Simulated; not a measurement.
# Ga4As4C: the cost of one run

Program: an electronic-structure code. Level of theory: DFT PBE, scalar-relativistic, plane waves, PAW. These are calculated values, not measurements.

8 further runs of the same task are left out: 8 set aside as unsound or not needed. Runs told in other sessions of the task aren't counted.

**1. The structure to begin with**

Symmetry: P1, No. 1, triclinic system. The conventional cell has a = 4.050 Å, b = 4.050 Å, c = 26.377 Å, α = 90.00°, β = 90.00°, γ = 120.00°. Around As (site symmetry 1) lie 3 Ga at 2.48 Å. Ga (site symmetry 1) is surrounded by 4 As at 2.48 to 2.50 Å. Around As (site symmetry 1) lie 4 Ga at 2.48 to 2.50 Å. Ga (site symmetry 1) has 4 As at 2.48 to 2.54 Å in its first shell of neighbours. Around As (site symmetry 1) lie 4 Ga at 2.47 to 2.54 Å. Around Ga (site symmetry 1) lie 4 As at 2.47 to 2.61 Å. As (site symmetry 1) has 4 Ga at 2.46 to 2.61 Å in its first shell of neighbours. Around Ga (site symmetry 1) lie 1 C at 2.01 Å and 3 As at 2.46 Å. Only part of the 9 independent sites is listed.

As a file:

```cif
data_structure
_symmetry_space_group_name_H-M 'P1'
_symmetry_Int_Tables_number 1
_cell_length_a 4.0495
_cell_length_b 4.0495
_cell_length_c 26.3769
_cell_angle_alpha 90.000
_cell_angle_beta 90.000
_cell_angle_gamma 120.000
_cell_volume 374.60
loop_
_atom_site_label
_atom_site_type_symbol
_atom_site_symmetry_multiplicity
_atom_site_Wyckoff_symbol
_atom_site_fract_x
_atom_site_fract_y
_atom_site_fract_z
_atom_site_occupancy
As1 As 1 a 0.33333 0.66667 0.15165 1
Ga1 Ga 1 a 0.66667 0.33333 0.18348 1
As2 As 1 a 0.66667 0.33333 0.27815 1
Ga2 Ga 1 a 0.33333 0.66667 0.30998 1
As3 As 1 a 0.33333 0.66667 0.40641 1
Ga3 Ga 1 a 0.66667 0.33333 0.43671 1
As4 As 1 a 0.66667 0.33333 0.53559 1
Ga4 Ga 1 a 0.33333 0.66667 0.56401 1
C1 C 1 a 0.33333 0.88889 0.63195 1
```

This is the geometry of the first run shown, built on a cell relaxed beforehand with the same method.

**2. What is varied**

Atoms count from 1 in the order of the input.

C is moved over the surface cell; relaxed at each place: the height of the adsorbate's atoms; substrate rigid; the origin of the map has the adsorbate above Ga8.

- position of C9 along the first surface vector, from above Ga8: 9 values from 0.000 to 0.889, periodic
- position of C9 along the second surface vector, from above Ga8: 9 values from 0.000 to 0.889, periodic

Relaxed at each point: the height of the adsorbate's atoms; substrate rigid. Points are written as (first, second).

The two vectors of the plane (Å): (4.050, 0.000, 0.000); (-2.025, 3.507, 0.000).

**3. Grid point (0/9, 2/9) of the map's two axes**

Input file input.yaml:

```yaml
crystal:
  lattice:
    - [4.0495347743, 0.0, 0.0]
    - [-2.0247673871, 3.506999988, 0.0]
    - [0.0, 0.0, 26.3769493118]
  atoms:
    - { symbol: As, position: [0.3333333333, 0.6666666667, 0.1516475599] }
    - { symbol: Ga, position: [0.6666666667, 0.3333333333, 0.183479537] }
    - { symbol: As, position: [0.6666666667, 0.3333333333, 0.278149115] }
    - { symbol: Ga, position: [0.3333333333, 0.6666666667, 0.3099810921] }
    - { symbol: As, position: [0.3333333333, 0.6666666667, 0.40641236] }
    - { symbol: Ga, position: [0.6666666667, 0.3333333333, 0.4367072904] }
    - { symbol: As, position: [0.6666666667, 0.3333333333, 0.5355941008] }
    - { symbol: Ga, position: [0.3333333333, 0.6666666667, 0.5640132654] }
    - { symbol: C, position: [0.3333333333, 0.8888888889, 0.6319532124], spin: 2.0 }
basis:
  ecutwfc: 420
kpoints:
  mp_grid: { grid: [9, 9, 1] }
hamiltonian:
  xc: pbe
  pseudopotentials: { kind: paw, paw: { folder: soft_1 } }
scf:
  occupations: { method: gaussian, width: 0.05 }
output:
  forces: true
  eigenvalues: true
  populations: true
magnetization:
  spin_polarized: true
relax:
  adjacent_minimum: "off"
  f_tol: 0.025
  max_steps: 16
  constraints: [{ sites: [0, 1, 2, 3, 4, 5, 6, 7] }, { sites: [8], fix: xy }]
efield:
  axis: 3
  dipole_correction: true
  ramp_width: 0.04
```

On the command line:

```console
> dft run input.yaml --threads 4 --pin off --max-ram 12288MiB --backend cpu --events-out ev --progress --plain --runs-dir out
```

Q: Estimate wall time and peak memory on 4 threads of Intel Xeon 6975P-C (Granite Rapids), shared host.

About 3.7 min, with a peak of 2 GiB.
